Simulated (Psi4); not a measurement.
**CH4FO2Si (SMILES CO[Si](O)F) at UHF/6-311+G(d,p) (density fitting, sweep point 6)**

We compute the energy of CH4FO2Si. Input form: a Python script.

The calculation is run with Psi4 1.11.

## 1. The molecule

CH4FO2Si: 9 atoms, total charge 0, spin state doublet. As SMILES, `CO[Si](O)F`. Geometry: relaxed at PBE0-D4/def2-TZVP.

Bond lengths: C1–O2 1.414 Å, O2–Si3 1.632 Å, Si3–O4 1.632 Å, Si3–F5 1.596 Å, C1–H6 1.090 Å, C1–H7 1.094 Å, C1–H8 1.094 Å, O4–H9 0.959 Å. Some angles: C1–O2–Si3 125.8°, O2–Si3–O4 108.4°, O2–Si3–F5 110.6°, O4–Si3–F5 105.7°, O2–C1–H6 107.8°, O2–C1–H7 111.5°, O2–C1–H8 111.0°, Si3–O4–H9 117.0°, H6–C1–H7 108.7°, H6–C1–H8 108.9°.

## 2. The energy at UHF/6-311+G(d,p) (density fitting, sweep point 6)

The input, run.py:

```python
import psi4

psi4.set_memory('1600 MB')
psi4.set_num_threads(1)
psi4.set_output_file('psi4.out', False)

mol = psi4.geometry("""
0 2
C     -1.470900    -0.166400     0.285600
O     -0.176400    -0.422300    -0.222400
Si     1.195900     0.328500     0.241800
O      2.418000    -0.205200    -0.698200
F      1.096200     1.897800    -0.031000
H     -2.157500    -0.876500    -0.176200
H     -1.508700    -0.297900     1.371300
H     -1.794400     0.848900     0.039900
H      2.486300    -1.153200    -0.827900
symmetry c1
""")

psi4.set_options({
    'basis': '6-311+G**',
    'reference': 'uhf',
    'scf_type': 'df',
    'guess': 'sap',
})

result = psi4.energy("scf")
print('E =', round(result, 9))
```

Started as:

```bash
$ python run.py
```

psi4.out:

```text
Psi4 1.11 release

   => Loading Basis Set <=

    Name: 6-311+G**
    Role: ORBITAL
    Keyword: BASIS

         ---------------------------------------------------------
                                   SCF
                              UHF Reference
                        1 Threads,   1525 MiB Core
         ---------------------------------------------------------

  ==> Geometry <==

    Molecular point group: c1
    Full point group: C1

    Geometry (in Angstrom), charge = 0, multiplicity = 2:

       Center              X                  Y                   Z               Mass
    ------------   -----------------  -----------------  -----------------  -----------------
         C           -2.202395503004    -0.500325184181     0.335197243271    12.000000000000
         O           -0.907895503004    -0.756225184181    -0.172802756729    15.994914619570
         SI           0.464404496996    -0.005425184181     0.291397243271    27.976926534650
[... 5 lines of this table left out ...]
         H            1.754804496996    -1.487125184181    -0.778302756729     1.007825032230

  Running in c1 symmetry.

  Rotational constants: A =      0.23256  B =      0.10234  C =      0.07587 [cm^-1]
  Rotational constants: A =   6971.85441  B =   3068.20740  C =   2274.55928 [MHz]
  Nuclear repulsion =  246.926901138976717

[... 95 lines left out ...]
                           Total Energy        Delta E     RMS |[F,P]|
[... 2 lines left out ...]
   @DF-UHF iter   2:  -574.69704126288127    1.55649e+00   1.75752e-02 DIIS/ADIIS
[... 1 line left out ...]
   @DF-UHF iter   4:  -578.47055135060623   -1.43030e-01   1.29625e-03 DIIS/ADIIS
[... 1 line left out ...]
   @DF-UHF iter   6:  -578.49015499851259   -2.56925e-03   1.33702e-04 DIIS/ADIIS
[... 1 line left out ...]
   @DF-UHF iter   8:  -578.49067803293178   -1.01430e-04   1.86285e-05 DIIS
[... 1 line left out ...]
   @DF-UHF iter  10:  -578.49069281373761   -1.98550e-06   3.59658e-06 DIIS
[... 1 line left out ...]
   @DF-UHF iter  12:  -578.49069329266626   -9.46093e-08   6.58474e-07 DIIS
[... 4 lines left out ...]
   @Spin Contamination Metric:   2.953414224E-03
[... 1 line left out ...]
   @S^2 Observed:                7.529534142E-01
[... 1 line left out ...]
   @S   Observed:                5.000000000E-01
[... 38 lines left out ...]
    Final Occupation by Irrep:
              A
    DOCC [    24 ]
    SOCC [     1 ]
    NA   [    25 ]
    NB   [    24 ]

  @DF-UHF Final Energy:  -578.49069329266626

   => Energetics <=

    Nuclear Repulsion Energy =            246.9269011389767172
    One-Electron Energy =               -1292.6520817895589062
    Two-Electron Energy =                 467.2344873579158389
    Total Energy =                       -578.4906932926662648

  UHF NO Occupations:
  HONO-2 :   23  A 1.9996960
  HONO-1 :   24  A 1.9990974
  HONO-0 :   25  A 1.0000000
  LUNO+0 :   26  A 0.0009026
  LUNO+1 :   27  A 0.0003040
  LUNO+2 :   28  A 0.0001396
  LUNO+3 :   29  A 0.0000376

Computation Completed

Properties will be evaluated at   0.000000,   0.000000,   0.000000 [a0]

Properties computed using the SCF density matrix

 Multipole Moments:

 ------------------------------------------------------------------------------------
     Multipole            Electronic (a.u.)      Nuclear  (a.u.)        Total (a.u.)
 ------------------------------------------------------------------------------------

 L = 1.  Multiply by 2.5417464519 to convert [e a0] to [Debye]
 Dipole X            :          5.2238139           -5.8615140           -0.6377001
 Dipole Y            :          3.1974345           -4.1200452           -0.9226107
 Dipole Z            :          0.0104890            0.5524896            0.5629786
 Magnitude           :                                                    1.2549171

 ------------------------------------------------------------------------------------

	total time  =          4 seconds =       0.07 minutes
```

Standard output:

```text
E = -578.490693293
```

It took 5.4 s on 1 thread of AMD EPYC 7R13 (Zen 3), shared host; peak memory 0.31 GiB.

## 3. Summary of results

At UHF/6-311+G** (density fitting, sweep point 6):

| quantity | value |
| --- | --- |
| total energy | -578.49069 Eh |
| dipole moment | 3.19 D |
| HOMO energy (highest over α and β) | -9.92 eV |
| LUMO energy (lowest over α and β) | 0.75 eV |
| ⟨S²⟩ | 0.753 |
